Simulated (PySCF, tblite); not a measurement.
**C4H12GeS: geometry, infrared bands and NMR shifts**

What infrared bands and NMR shifts should C4H12GeS (`C[CH2][GeH2][CH2]SC`) show?

Computed with tblite 0.8.0 and PySCF 2.14.0, with density-fitted response routines of our own, on a single molecule in the gas phase. Atoms are numbered from 0 throughout.

## Step 1: The starting structure

18 atoms, charge 0, multiplicity 1; geometry from: force field or distance geometry start.

Bonds of the start (Å): C0–C1 1.51, C1–Ge2 1.95, Ge2–C3 1.92, C3–S4 1.81, S4–C5 1.81, C0–H6 1.11, C0–H7 1.11, C0–H8 1.11, C1–H9 1.11, C1–H10 1.10, Ge2–H11 1.56, Ge2–H12 1.56, C3–H13 1.11, C3–H14 1.11, C5–H15 1.13, C5–H16 1.11, C5–H17 1.10.

## Step 2: Relaxing the molecule with GFN2-xTB

The job: settings as JSON, then the geometry in Å.

```
{"job": {"kind": "relax", "xc": "GFN2-xTB", "basis": "xTB"}, "charge": 0, "multiplicity": 1}
C     -2.387100     1.220100    -0.187000
C     -1.921000    -0.189600     0.059100
Ge    -0.362600    -0.434100    -1.082800
C      0.929800    -1.666700    -0.380700
S      2.109200    -0.908400     0.757800
C      2.915300     0.474500    -0.078400
H     -3.497400     1.295200    -0.256400
H     -2.061200     1.933800     0.603000
H     -1.980300     1.612200    -1.145500
H     -2.712600    -0.868000    -0.331300
H     -1.695400    -0.406600     1.118000
H     -0.877000    -0.847100    -2.500700
H      0.349200     0.939000    -1.256200
H      0.464000    -2.550400     0.104800
H      1.516200    -2.035100    -1.249000
H      3.688600     0.963600     0.585300
H      2.150700     1.266700    -0.253200
H      3.363000     0.207100    -1.047900
```

The run is started by

```bash
$ OMP_NUM_THREADS=1 python probes_run.py task.json out
```

The driver reads the jobs from task.json and runs them one after another.

The log of the run:

```text
step      E/eV     max force
  0    -538.82806    1.842
  1    -539.01117    0.792
  2    -539.07849    0.683
  3    -539.11875    0.563
  4    -539.16520    0.565
  5    -539.19450    0.460
  6    -539.21782    0.277
  7    -539.23160    0.248
  8    -539.24283    0.296
  9    -539.25190    0.293
 10    -539.25960    0.182
 11    -539.26545    0.175
 12    -539.27115    0.180
 13    -539.27840    0.279
 14    -539.28738    0.318
 15    -539.29614    0.261
 16    -539.30285    0.169
 17    -539.30774    0.161
 18    -539.31308    0.206
 19    -539.32031    0.274
 20    -539.32743    0.233
 21    -539.33275    0.146
 22    -539.33702    0.161
 23    -539.34127    0.169
 24    -539.34584    0.215
 25    -539.34986    0.160
 26    -539.35258    0.109
 27    -539.35486    0.110
 28    -539.35778    0.168
 29    -539.36153    0.205
 30    -539.36545    0.173
 31    -539.36883    0.143
 32    -539.37185    0.147
 33    -539.37534    0.192
 34    -539.37998    0.219
 35    -539.38379    0.277
 36    -539.38846    0.117
 37    -539.39125    0.120
 38    -539.39418    0.134
 39    -539.39687    0.127
 40    -539.40065    0.133
 41    -539.40382    0.129
 42    -539.40668    0.177
 43    -539.40886    0.173
 44    -539.41114    0.136
 45    -539.41282    0.085
 46    -539.41418    0.113
 47    -539.41503    0.123
 48    -539.41668    0.093
 49    -539.41795    0.083
 50    -539.41914    0.087
 51    -539.42032    0.123
 52    -539.42143    0.108
 53    -539.42200    0.074
 54    -539.42251    0.050
 55    -539.42276    0.035
 56    -539.42317    0.050
 57    -539.42350    0.067
 58    -539.42388    0.070
 59    -539.42418    0.048
 60    -539.42458    0.052
 61    -539.42521    0.066
 62    -539.42624    0.117
 63    -539.42755    0.150
 64    -539.42887    0.124
 65    -539.43001    0.076
 66    -539.43100    0.084
 67    -539.43197    0.089
 68    -539.43279    0.096
 69    -539.43337    0.066
 70    -539.43386    0.059
 71    -539.43442    0.069
 72    -539.43503    0.086
 73    -539.43558    0.068
 74    -539.43595    0.057
 75    -539.43631    0.059
 76    -539.43665    0.048
 77    -539.43728    0.043
 78    -539.43770    0.041
 79    -539.43856    0.073
 80    -539.43941    0.060
 81    -539.44027    0.094
 82    -539.44106    0.072
 83    -539.44199    0.067
 84    -539.44276    0.075
 85    -539.44364    0.063
 86    -539.44512    0.080
 87    -539.44598    0.069
 88    -539.44674    0.048
 89    -539.44723    0.051
 90    -539.44772    0.049
 91    -539.44822    0.057
 92    -539.44860    0.077
 93    -539.44914    0.049
 94    -539.44953    0.036
 95    -539.44981    0.033
 96    -539.45027    0.052
 97    -539.45076    0.056
 98    -539.45129    0.047
 99    -539.45173    0.043
100    -539.45208    0.043
101    -539.45245    0.043
102    -539.45281    0.039
103    -539.45307    0.034
104    -539.45322    0.056
105    -539.45336    0.035
106    -539.45350    0.025
107    -539.45377    0.028
108    -539.45395    0.029
109    -539.45422    0.031
110    -539.45443    0.030
111    -539.45463    0.027
112    -539.45478    0.026
113    -539.45493    0.021
114    -539.45506    0.023
115    -539.45517    0.024
116    -539.45527    0.025
117    -539.45536    0.020
118    -539.45545    0.018
119    -539.45555    0.020
120    -539.45566    0.029
121    -539.45576    0.033
122    -539.45584    0.028
123    -539.45592    0.021
124    -539.45602    0.022
125    -539.45614    0.024
126    -539.45623    0.023
127    -539.45630    0.018
128    -539.45635    0.019
129    -539.45643    0.021
130    -539.45653    0.027
131    -539.45664    0.028
132    -539.45674    0.023
133    -539.45684    0.023
134    -539.45696    0.028
135    -539.45715    0.043
136    -539.45738    0.046
137    -539.45759    0.034
138    -539.45781    0.038
139    -539.45808    0.037
140    -539.45840    0.041
141    -539.45883    0.046
142    -539.45941    0.064
143    -539.46043    0.078
144    -539.46165    0.071
145    -539.46224    0.046
146    -539.46233    0.066
147    -539.46201    0.134
148    -539.46250    0.050
149    -539.46290    0.027
150    -539.46298    0.029
151    -539.46313    0.029
152    -539.46326    0.022
153    -539.46333    0.024
154    -539.46340    0.019
155    -539.46348    0.017
156    -539.46358    0.023
157    -539.46369    0.025
158    -539.46381    0.024
159    -539.46391    0.020
160    -539.46402    0.025
161    -539.46415    0.029
162    -539.46437    0.040
163    -539.46460    0.038
164    -539.46488    0.036
165    -539.46506    0.036
166    -539.46523    0.031
167    -539.46534    0.024
168    -539.46551    0.029
169    -539.46564    0.040
170    -539.46582    0.035
171    -539.46601    0.031
172    -539.46618    0.032
173    -539.46628    0.027
174    -539.46638    0.022
175    -539.46653    0.027
176    -539.46666    0.035
177    -539.46683    0.037
178    -539.46694    0.026
179    -539.46701    0.017
180    -539.46706    0.009
```

Relaxation path: (not every step is listed)

```
step  energy from step 0 (eV)  largest force (eV/Å)
   0                   0.0000                1.8421
   1                  -0.1831                0.7920
   2                  -0.2504                0.6827
   3                  -0.2907                0.5634
   4                  -0.3371                0.5652
   5                  -0.3664                0.4599
   6                  -0.3898                0.2773
   7                  -0.4035                0.2479
   8                  -0.4148                0.2962
  24                  -0.5178                0.2154
  40                  -0.5726                0.1329
  56                  -0.5951                0.0500
  72                  -0.6070                0.0860
  88                  -0.6187                0.0476
 104                  -0.6252                0.0562
 120                  -0.6276                0.0290
 136                  -0.6293                0.0456
 152                  -0.6352                0.0224
 168                  -0.6374                0.0287
 175                  -0.6385                0.0272
 176                  -0.6386                0.0347
 177                  -0.6388                0.0372
 178                  -0.6389                0.0264
 179                  -0.6389                0.0173
 180                  -0.6390                0.0093
```

Distances of close pairs at the start and the end, largest changes first:

```
   bond  before (Å)  after (Å)  change (Å)
 Ge2–C3       1.919      1.990      +0.071
Ge2–H11       1.564      1.508      -0.056
Ge2–H12       1.556      1.510      -0.046
 C5–H15       1.130      1.085      -0.045
 C1–Ge2       1.947      1.978      +0.031
 C5–H16       1.115      1.087      -0.027
  C0–H6       1.115      1.089      -0.026
  C0–H7       1.113      1.089      -0.025
```

The final coordinates are the input of the step that follows.

## Step 3: Infrared spectrum with GFN2-xTB

The job: settings as JSON, then the geometry in Å.

```
{"job": {"kind": "ir", "xc": "GFN2-xTB", "basis": "xTB"}, "charge": 0, "multiplicity": 1}
C     -2.709661     1.140178    -0.260277
C     -1.598682     0.175925     0.133344
Ge    -0.319541    -0.200034    -1.328301
C      1.009416    -1.560908    -0.745095
S      1.813193    -1.154805     0.835762
C      2.886389     0.196132     0.284650
H     -3.380149     1.317124     0.578830
H     -2.295433     2.096288    -0.575324
H     -3.292207     0.737444    -1.086919
H     -2.028654    -0.772380     0.462268
H     -1.044277     0.577028     0.984129
H     -1.006414    -0.725203    -2.563884
H      0.373614     1.061051    -1.785777
H      0.495876    -2.504240    -0.562594
H      1.791570    -1.741128    -1.481360
H      3.450431     0.523147     1.151819
H      2.282619     1.014111    -0.100980
H      3.563150    -0.173413    -0.481469
```

The log of the run:

```text
mode    cm-1     km/mol
  1      -7.0      2.23
  2      42.3      0.11
  3      59.4      3.64
  4     103.4      0.81
  5     148.0      0.49
  6     167.8      4.19
  7     210.8      0.49
  8     258.2      0.43
  9     263.3      6.06
 10     393.0     30.73
 11     515.9      5.69
 12     550.6     22.07
 13     592.0     14.39
 14     647.8    205.18
 15     710.0     74.16
 16     735.4    101.78
 17     741.2     45.27
 18     747.0      6.79
 19     856.6    220.37
 20     941.8     23.54
 21     945.3      1.78
 22     974.7     14.19
 23    1009.5     12.90
 24    1066.2     21.67
 25    1075.3      4.49
 26    1148.7      3.83
 27    1227.8      4.29
 28    1262.1      4.86
 29    1316.4      1.08
 30    1412.1      0.71
 31    1414.4      0.80
 32    1445.0      7.10
 33    1450.3      5.01
 34    1456.6      0.39
 35    1501.1      1.47
 36    1501.8      4.47
 37    1917.7    282.02
 38    1979.8    537.61
 39    2949.0     30.06
 40    2959.9     21.52
 41    2964.6     29.56
 42    2981.4     13.75
 43    3005.8     13.98
 44    3015.2     50.92
 45    3015.5      2.94
 46    3016.0     49.44
 47    3023.8     23.60
 48    3061.4      5.33
```

Which atoms move in the most intense modes:

```
cm⁻¹  km/mol                                atoms
 648   205.2                   H11 57 %, H12 14 %
 710    74.2            C3 29 %, C5 18 %, S4 11 %
 735   101.8  C3 20 %, C5 15 %, S4 13 %, H14 11 %
 857   220.4                   H12 51 %, H11 46 %
1918   282.0                   H12 61 %, H11 38 %
1980   537.6                   H11 60 %, H12 38 %
3015    50.9  H7 48 %, H17 17 %, H6 13 %, H8 13 %
3016    49.4                     H8 42 %, H6 42 %
```

## Step 4: Shielding tensors: PBE0/pcSseg-1

The job, as its differences from that of step 3:

```diff
@@ -1,2 +1,2 @@
-{"job": {"kind": "ir", "xc": "GFN2-xTB", "basis": "xTB"}, "charge": 0, "multiplicity": 1}
+{"job": {"kind": "nmr", "xc": "PBE0", "basis": "pcSseg-1"}, "charge": 0, "multiplicity": 1}
 C     -2.709661     1.140178    -0.260277
```

Level: GIAO PBE0/pcSseg-1 NMR shielding, non-relativistic, gas phase.

The log of the run:

```text
coarse grid: 64120 points
cycle   1  E = -2633.9032001581  dE = -4.291e-01  |g| = 9.030e-01  |ddm| = 3.738e+00
cycle   2  E = -2633.8777330137  dE =  2.547e-02  |g| = 9.242e-01  |ddm| = 1.013e+00
cycle   3  E = -2633.9762416018  dE = -9.851e-02  |g| = 8.960e-02  |ddm| = 6.160e-01
cycle   4  E = -2633.9776117364  dE = -1.370e-03  |g| = 2.555e-02  |ddm| = 9.193e-02
cycle   5  E = -2633.9777704003  dE = -1.587e-04  |g| = 5.273e-03  |ddm| = 2.576e-02
cycle   6  E = -2633.9777768002  dE = -6.400e-06  |g| = 1.102e-03  |ddm| = 6.297e-03
final grid: 134080 points
cycle   7  E = -2633.9777445787  dE = -5.064e-08  |g| = 1.241e-03  |ddm| = 3.547e-03
cycle   8  E = -2633.9777443938  dE =  1.849e-07  |g| = 1.571e-03  |ddm| = 2.934e-03
cycle   9  E = -2633.9777449444  dE = -5.506e-07  |g| = 1.110e-04  |ddm| = 1.485e-03
cycle  10  E = -2633.9777449476  dE = -3.202e-09  |g| = 2.838e-05  |ddm| = 1.543e-04
cycle  11  E = -2633.9777449478  dE = -1.496e-10  |g| = 3.727e-06  |ddm| = 2.374e-05
converged SCF energy = -2633.9777449478

GIAO shielding tensors (ppm)
atom      isotropic    diamagn.    paramagn.     s11        s22        s33       span
  0 C      175.100     244.362     -69.262    167.705    168.667    188.929     21.225
  1 C      179.929     250.345     -70.417    168.228    180.316    191.242     23.014
  2 Ge    1488.652    2756.490   -1267.838   1366.016   1448.092   1651.848    285.832
  3 C      164.853     253.183     -88.330    153.496    157.168    183.894     30.398
  4 S      580.128    1057.219    -477.091    448.155    522.643    769.585    321.430
  5 C      165.587     251.958     -86.370    148.165    163.783    184.814     36.649
  6 H       30.200      27.196       3.004     24.787     27.277     38.535     13.748
  7 H       30.705      28.943       1.762     25.486     29.434     37.194     11.709
  8 H       30.610      28.083       2.527     25.333     29.087     37.409     12.076
  9 H       30.876      31.837      -0.961     24.804     30.374     37.451     12.647
 10 H       30.138      32.529      -2.390     23.351     31.032     36.032     12.681
 11 H       27.912      30.484      -2.572     20.815     23.029     39.891     19.076
 12 H       27.647      30.784      -3.137     20.842     24.097     38.001     17.160
 13 H       29.797      31.543      -1.747     23.526     28.603     37.262     13.736
 14 H       29.774      31.358      -1.584     23.225     28.969     37.128     13.903
 15 H       29.874      29.592       0.282     24.919     26.341     38.361     13.442
 16 H       29.251      32.278      -3.027     22.845     30.202     34.705     11.860
 17 H       29.816      29.665       0.152     25.060     26.967     37.422     12.362
```

Wall time 69 s (1 thread of Arm Neoverse N1, shared host); peak memory 0.91 GiB.

Shifts follow as δ = σ(reference) − σ, with reference shieldings (ppm) from runs at the same level and on the same kind of geometry: 1H TMS 31.72, 13C TMS 186.9, 33S CS2 504, 73Ge GeMe4 1331. The references are single molecules in the gas phase. Atoms listed in one row are averaged.

```
        atoms                                environment  σ (ppm)  δ (ppm)
           C3                 sp3 CH2 bonded to Ge and S    164.9     22.1
           C5                  methyl carbon bonded to S    165.6     21.3
           C0                              methyl carbon    175.1     11.8
           C1                       sp3 CH2 bonded to Ge    179.9      7.0
     H11, H12      hydrogen on a germanium bonded to 2 C    27.78     3.94
H15, H16, H17    hydrogen on a methyl carbon bonded to S    29.65     2.07
     H13, H14  hydrogen on an sp3 CH2 bonded to Ge and S    29.79     1.93
   H6, H7, H8                hydrogen on a methyl carbon    30.50     1.21
      H9, H10        hydrogen on an sp3 CH2 bonded to Ge    30.51     1.21
          Ge2               germanium bonded to 2 C, 2 H     1489     -158
           S4                             sulfide sulfur      580      -76
```

Charges from the same density, by scheme (e):

```
atoms  Mulliken    IAO  Hirshfeld  ESP fit
   C0     -0.27  -0.41      -0.12    -0.35
   C1     -0.51  -0.49      -0.14     0.06
  Ge2      0.41   0.61       0.33     0.49
   C3     -0.57  -0.59      -0.16    -0.57
   S4     -0.06   0.08      -0.01    -0.15
   C5     -0.38  -0.50      -0.12    -0.45
```

Mayer bond orders: C0–C1 1.04, C1–Ge2 0.96, Ge2–C3 0.90, C3–S4 0.98, S4–C5 1.00.

The fields below are evaluated on a grid from the run's orbitals.

Frontier orbitals at PBE0/pcSseg-1, with the share of their density that lies nearest to each atom:

```
orbital  energy (eV)                                   lies on
   HOMO        -6.12                                   S4 72 %
   LUMO         0.82  S4 26 %; C3 9 %; H11, H14 about 8 % each
```

ELF in a plane through or near 5 of the atoms.

Ten even steps from '0' (0.00) to '9' (1.00):
```
0000000000000000000000000000
0000000000000000000000000000
0000000000000000000000000000
0000000000000000000000000000
0000034200000000000000000000
0000267537820000001431000000
0000146679940000004873100000
0000146379930000005996210000
0001899757500122325534310000
0001999942001224645458730000
0000899510023132442599981000
0000131001364356230399991000
0000000289877142220059960000
0000001899955334740001200000
0000001999932248972000000000
0000000277300027972000000000
0000000000000014630000000000
0000000000000000000000000000
0000000000000000000000000000
0000000000000000000000000000
```
The map spans 12.3 Å across and 9.3 Å up, centred on the molecule. Atoms in the plane (x, y in Å): Ge2 (0.3, -0.8), H8 (3.4, -0.4), H14 (-2.1, -1.7), H16 (-2.0, 1.3), H17 (-3.5, 0.4).

log10 of the density (e/Å³) in the same plane.

Ten even steps from ' ' (-4.0) to '@' (1.8):
```
                                                        
                                                        
          ..........                                    
        ..::::::::::::..            ........            
      ..::--====------::..      ....::::::::::..        
    ..::--==++++++++==--::::::::::----======--::..      
    ..::==++**********==--::------==++++++++==--::..    
    ..--==++**######**==------======++******++==::..    
    ::--++**######**++======++++++++**####**++==--..    
    ..--++**##****++++==++++************####**==--::    
    ..::==++++++++==++++++**####****++**####**++--..    
      ..--========++++****%%@@@@**++++++****++==--..    
        ..::--==++********##%%##**++==========--::..    
        ..::--==**##**************++==--------::..      
          ..--==++****++++++++++++==--::::......        
          ..::--========--========----::..              
            ..::::------------------::..                
              ......::....::::::::::..                  
                              ..                        
                                                        
```
The map spans 12.3 Å across and 9.3 Å up, centred on the molecule. Atoms in the plane (x, y in Å): Ge2 (0.3, -0.8), H8 (3.4, -0.4), H14 (-2.1, -1.7), H16 (-2.0, 1.3), H17 (-3.5, 0.4).

On the surface of density 0.002 e/bohr³ the electrostatic potential runs from -1.06 V near S4 to 0.84 V near H13.

## Step 5: Results

| quantity | value |
| --- | --- |
| strongest single infrared mode (GFN2-xTB) | 1980 cm⁻¹, 538 km/mol |
| zero-point energy (GFN2-xTB) | 89.8 kcal/mol |
| 13C shifts against TMS (PBE0/pcSseg-1) | 22.1, 21.3, 11.8, 7.0 ppm |
| 1H shifts against TMS (PBE0/pcSseg-1, means over atoms taken as alike) | 3.94, 2.07, 1.93, 1.21, 1.21 ppm |
| 73Ge shifts against GeMe4 (PBE0/pcSseg-1) | -158 ppm |
| 33S shifts against CS2 (PBE0/pcSseg-1) | -76 ppm |
| surface potential, least and greatest | -1.06 V and 0.84 V |

**Reading.** The optimisation took 180 steps and gained 0.639 eV; among the close pairs (by a distance rule), Ge2–C3 changed most, from 1.919 to 1.990 Å. The lowest mode is slightly imaginary (7i cm⁻¹), a soft motion within the noise of the Hessian, so the minimum is not strictly shown. The strongest single mode, at 1980 cm⁻¹, moves mainly H11 and H12. Unscaled tight-binding wavenumbers are off by several per cent, some by more. Its intensities can rank the bands wrongly. At PBE0/pcSseg-1: Shielding is most anisotropic at S4 (span 321 ppm, paramagnetic term -477 ppm). Spin-orbit coupling is left out, which matters for shieldings and couplings at and beside the heavy atoms.
